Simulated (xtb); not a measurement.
**doublet [CH5InN2]+ at 3 levels**

We compute a comparison of 3 runs (GFN2-xTB, GFN0-xTB, GFN1-xTB) of doublet [CH5InN2]+. 

The calculation is run with xtb 6.7.1.

10 further runs of the same task are left out: 10 set aside as unsound or not needed.

### 1 The system as given

[CH5InN2]+ has 9 atoms, charge +1, and is taken as a doublet. SMILES of the parent species: `N/C=[N]\[InH2]`. The shape comes from GFN2-xTB, which is rough for such elements, and wasn't checked as a minimum. That shape belongs to the parent species and isn't relaxed for this state.

Bond lengths: N1–C2 1.360 Å, C2–N3 1.259 Å, N3–In4 2.073 Å, N1–H5 1.006 Å, N1–H6 1.012 Å, C2–H7 1.095 Å, In4–H8 1.716 Å, In4–H9 1.766 Å. Angles: N1–C2–N3 127.5°, C2–N3–In4 124.2°, N1–C2–H7 113.1°, N3–C2–H7 119.4°, C2–N1–H5 121.2°, C2–N1–H6 117.3°, N3–In4–H8 114.7°, N3–In4–H9 129.4°, H5–N1–H6 118.4°, H8–In4–H9 115.9°.

### 2 Energy and gradient at GFN2-xTB (run 1)

The input, .CHRG:

```
1
```

The input, .UHF:

```
1
```

The input, geom.xyz:

```xyz
9
start
N      0.30327000     1.34890000    -0.60935000
C      1.05246000     0.21610000    -0.67952000
N      0.77303000    -0.91780000    -0.20855000
In    -0.94215000    -1.33793000     0.87818000
H      0.68209000     2.24078000    -0.87878000
H     -0.50620000     1.33399000    -0.00212000
H      1.97682000     0.34687000    -1.25086000
H     -1.13619000    -2.98966000     1.30158000
H     -2.20313000    -0.24124000     1.44942000
```

Launch:

```bash
xtb geom.xyz --gfn2 --grad --parallel 1 > geom.out 2> xtb.err
```

Log:

```text
* xtb version 6.7.1
[...]
          :  # basis functions                  27          :
[...]
          :  # electrons                        21          :
[...]
          :  Hamiltonian                  GFN2-xTB          :
[...]
          :  net charge                          1          :
          :  unpaired electrons                  1          :
[...]
   *** convergence criteria satisfied after 23 iterations ***
[...]
         ::                     SUMMARY                     ::
         :::::::::::::::::::::::::::::::::::::::::::::::::::::
         :: total energy             -11.208696491565 Eh    ::
         :: gradient norm              0.041759519991 Eh/a0 ::
         :: HOMO-LUMO gap              4.124202056259 eV    ::
         ::.................................................::
         :: SCC energy               -11.339377569384 Eh    ::
         :: -> isotropic ES            0.113191753635 Eh    ::
         :: -> anisotropic ES         -0.010031671559 Eh    ::
         :: -> anisotropic XC          0.009678705566 Eh    ::
         :: -> dispersion             -0.003746771878 Eh    ::
         :: repulsion energy           0.130681077819 Eh    ::
         :: add. restraining           0.000000000000 Eh    ::
         :: total charge               1.000000000000 e     ::
         :::::::::::::::::::::::::::::::::::::::::::::::::::::
[...]
        11        1.1778           -0.5968809             -16.2420 (HOMO)
        12                         -0.4453192             -12.1178 (LUMO)
[...]
     #   Z          covCN         q      C6AA      α(0)
     1   7 N        2.639    -0.189    25.106     7.442
     2   6 C        2.876     0.154    24.672     8.143
     3   7 N        1.714    -0.148    24.892     7.379
     4  49 In       2.726     0.359   267.256    30.877
     5   1 H        0.860     0.239     0.929     1.510
     6   1 H        0.860     0.236     0.941     1.520
     7   1 H        0.924     0.175     1.237     1.739
     8   1 H        0.903     0.108     1.716     2.049
     9   1 H        0.889     0.068     2.118     2.278
[...]
     #   Z sym  total        # sym  WBO       # sym  WBO       # sym  WBO
 ---------------------------------------------------------------------------
     1   7 N    3.414 --     2 C    1.288     5 H    0.924     6 H    0.892
                             3 N    0.219
     2   6 C    3.955 --     3 N    1.759     1 N    1.288     7 H    0.838
     3   7 N    2.967 --     2 C    1.759     4 In   0.755     1 N    0.219
     4  49 In   2.163 --     3 N    0.755     8 H    0.606     9 H    0.600
     5   1 H    0.942 --     1 N    0.924
     6   1 H    0.943 --     1 N    0.892
     7   1 H    0.936 --     2 C    0.838
     8   1 H    0.861 --     4 In   0.606     9 H    0.162
     9   1 H    0.859 --     4 In   0.600     8 H    0.162
 ---------------------------------------------------------------------------
[...]
molecular dipole:
                 x           y           z       tot (Debye)
 q only:       -0.437       0.007       0.316
   full:       -0.409       0.251       0.335       1.488
molecular quadrupole (traceless):
[...]
          | TOTAL ENERGY              -11.208696491565 Eh   |
          | GRADIENT NORM               0.041759519991 Eh/α |
          | HOMO-LUMO GAP               4.124202056259 eV   |
           -------------------------------------------------
[...]
```

Standard error:

```text
normal termination of xtb
```

Run time: 0.029 s. Hardware: 1 thread of Intel Xeon 6975P-C (Granite Rapids), shared host.

### 3 Energy and gradient at GFN0-xTB (run 2)

.CHRG is that of step 2.

.UHF is that of step 2.

The input, coord:

```
$coord
      0.573097241815      2.549051569508     -1.151504614041  n
      1.988861157124      0.408369815532     -1.284106696206  c
      1.460814986119     -1.734390637182     -0.394102383291  n
     -1.780405468316     -2.528321273921      1.659519688124  in
      1.288963292346      4.234460505539     -1.660653523799  h
     -0.956579364286      2.520875752990     -0.004006219384  h
      3.735648397683      0.655489300849     -2.363782820249  h
     -2.147087925539     -5.649638605749      2.459629729290  h
     -4.163312316947     -0.455877530305      2.739006839555  h
$end
```

Launch:

```bash
xtb coord --gfn 0 --grad --json > xtb.out
```

Log:

```text
* xtb version 6.7.1
[...]
          :  # basis functions                  32          :
[...]
          :  # electrons                        21          :
[...]
 Zeroth order Hamiltonian       ...        0 min,  0.000 sec ( 11.152%)
[...]
         ::                     SUMMARY                     ::
         :::::::::::::::::::::::::::::::::::::::::::::::::::::
         :: total energy             -10.287322285689 Eh    ::
         :: gradient norm              0.049153421457 Eh/a0 ::
         :: HOMO-LUMO gap              3.673028374676 eV    ::
         ::.................................................::
         :: H0 energy                -11.638326431679 Eh    ::
         :: repulsion energy           0.133577473297 Eh    ::
         :: electrostat energy         1.241579559015 Eh    ::
         :: -> Gsolv                   0.000000000000 Eh    ::
         ::    -> Gsasa                0.000000000000 Eh    ::
         ::    -> Gshift               0.000000000000 Eh    ::
         :: dispersion energy         -0.001619653916 Eh    ::
         :: short-range corr.         -0.022533232406 Eh    ::
         :: add. restraining           0.000000000000 Eh    ::
         :: total charge               1.000000000000 e     ::
         :::::::::::::::::::::::::::::::::::::::::::::::::::::
[...]
        11        1.0053           -0.4268886             -11.6162 (HOMO)
        12                         -0.2919073              -7.9432 (LUMO)
[...]
     #   Z          covCN         q      C6AA      α(0)
     1   7 n        2.639    -1.153    59.125    11.512
     2   6 c        2.876     0.769    16.223     6.582
     3   7 n        1.714    -0.557    35.894     8.891
     4  49 in       2.726     0.491   271.405    30.999
     5   1 h        0.860     0.533     0.298     0.856
     6   1 h        0.860     0.489     0.347     0.922
     7   1 h        0.924     0.142     1.446     1.881
     8   1 h        0.903     0.163     1.311     1.792
     9   1 h        0.889     0.124     1.586     1.971
[...]
     #   Z sym  total        # sym  WBO       # sym  WBO       # sym  WBO
 ---------------------------------------------------------------------------
     1   7 n    3.448 --     2 c    1.285     5 h    0.962     6 h    0.952
                             3 n    0.218
     2   6 c    3.889 --     3 n    1.692     1 n    1.285     7 h    0.894
     3   7 n    2.647 --     2 c    1.692     4 in   0.578     1 n    0.218
     4  49 in   2.262 --     8 h    0.815     9 h    0.813     3 n    0.578
     5   1 h    0.971 --     1 n    0.962
     6   1 h    0.971 --     1 n    0.952
     7   1 h    0.986 --     2 c    0.894
     8   1 h    0.927 --     4 in   0.815
     9   1 h    0.929 --     4 in   0.813
 ---------------------------------------------------------------------------
[...]
          | TOTAL ENERGY              -10.287322285689 Eh   |
          | GRADIENT NORM               0.049153421457 Eh/α |
          | HOMO-LUMO GAP               3.673028374676 eV   |
           -------------------------------------------------
[...]
```

Standard error:

```text
normal termination of xtb
```

Wall time 0.025 s (1 thread of Intel Xeon 6975P-C (Granite Rapids), shared host).

### 4 Energy and gradient at GFN1-xTB (run 3)

The input, struc.tmol:

```
$coord
      0.573097241815      2.549051569508     -1.151504614041  n
      1.988861157124      0.408369815532     -1.284106696206  c
      1.460814986119     -1.734390637182     -0.394102383291  n
     -1.780405468316     -2.528321273921      1.659519688124  in
      1.288963292346      4.234460505539     -1.660653523799  h
     -0.956579364286      2.520875752990     -0.004006219384  h
      3.735648397683      0.655489300849     -2.363782820249  h
     -2.147087925539     -5.649638605749      2.459629729290  h
     -4.163312316947     -0.455877530305      2.739006839555  h
$end
```

Launch:

```bash
xtb struc.tmol --chrg 1 --uhf 1 --grad --gfn1 | tee xtb.out
```

Log:

```text
* xtb version 6.7.1
[...]
[WARNING] Please study the warnings concerning your input carefully
-1- prog_main_parseArguments: The use of '--gfn1' is discouraged, please use '--gfn 1' next time
########################################################################
[...]
          :  # basis functions                  32          :
[...]
          :  # electrons                        21          :
[...]
          :  Hamiltonian                  GFN1-xTB          :
[...]
          :  net charge                          1          :
          :  unpaired electrons                  1          :
[...]
   *** convergence criteria satisfied after 13 iterations ***
[...]
         ::                     SUMMARY                     ::
         :::::::::::::::::::::::::::::::::::::::::::::::::::::
         :: total energy             -12.213249481216 Eh    ::
         :: gradient norm              0.066510628570 Eh/a0 ::
         :: HOMO-LUMO gap              4.183126343532 eV    ::
         ::.................................................::
         :: SCC energy               -12.340927632549 Eh    ::
         :: -> electrostatic           0.102911710466 Eh    ::
         :: repulsion energy           0.130222959031 Eh    ::
         :: dispersion energy         -0.002544807698 Eh    ::
         :: halogen bond corr.         0.000000000000 Eh    ::
         :: add. restraining           0.000000000000 Eh    ::
         :: total charge               1.000000000000 e     ::
         :::::::::::::::::::::::::::::::::::::::::::::::::::::
[...]
        11        1.0010           -0.5888248             -16.0227 (HOMO)
        12                         -0.4350977             -11.8396 (LUMO)
[...]
     #   Z sym  total        # sym  WBO       # sym  WBO       # sym  WBO
 ---------------------------------------------------------------------------
     1   7 n    3.287 --     2 c    1.250     5 h    0.910     6 h    0.910
                             3 n    0.218
     2   6 c    3.940 --     3 n    1.760     1 n    1.250     7 h    0.900
     3   7 n    2.796 --     2 c    1.760     4 in   0.584     1 n    0.218
     4  49 in   2.012 --     8 h    0.736     9 h    0.696     3 n    0.584
     5   1 h    0.933 --     1 n    0.910
     6   1 h    0.951 --     1 n    0.910
     7   1 h    0.986 --     2 c    0.900
     8   1 h    1.005 --     4 in   0.736     9 h    0.188
     9   1 h    0.999 --     4 in   0.696     8 h    0.188
 ---------------------------------------------------------------------------
[...]
          | TOTAL ENERGY              -12.213249481216 Eh   |
          | GRADIENT NORM               0.066510628570 Eh/α |
          | HOMO-LUMO GAP               4.183126343532 eV   |
           -------------------------------------------------
[...]
```

Standard error:

```text
normal termination of xtb
```

Run time: 0.025 s. Hardware: 1 thread of Intel Xeon 6975P-C (Granite Rapids), shared host.

### 5 Overview of the runs

| run | level | energy (Eh) | HOMO energy (eV) | LUMO energy (eV) | dispersion energy (kJ/mol) | wall time |
| --- | --- | --- | --- | --- | --- | --- |
| 1 | GFN2-xTB | -11.208696 | -16.24 | -12.12 | -9.84 | 0.029 s |
| 2 | GFN0-xTB | -10.287322 | -11.62 | -7.94 | -4.25 | 0.025 s |
| 3 | GFN1-xTB | -12.213249 | -16.02 | -11.84 | -6.68 | 0.025 s |

### 6 What came out

```
                          quantity         value
               run 3: total energy  -12.21325 Eh
run 3: HOMO energy (partly filled)     -16.02 eV
                run 3: LUMO energy     -11.84 eV
          run 3: dispersion energy  -6.68 kJ/mol
   run 3: largest force on an atom    2.764 eV/Å
```

In words: Force-field and semi-empirical energies have zeros of their own, so their totals don't compare. All runs together took 0.079 s, the longest 0.029 s.
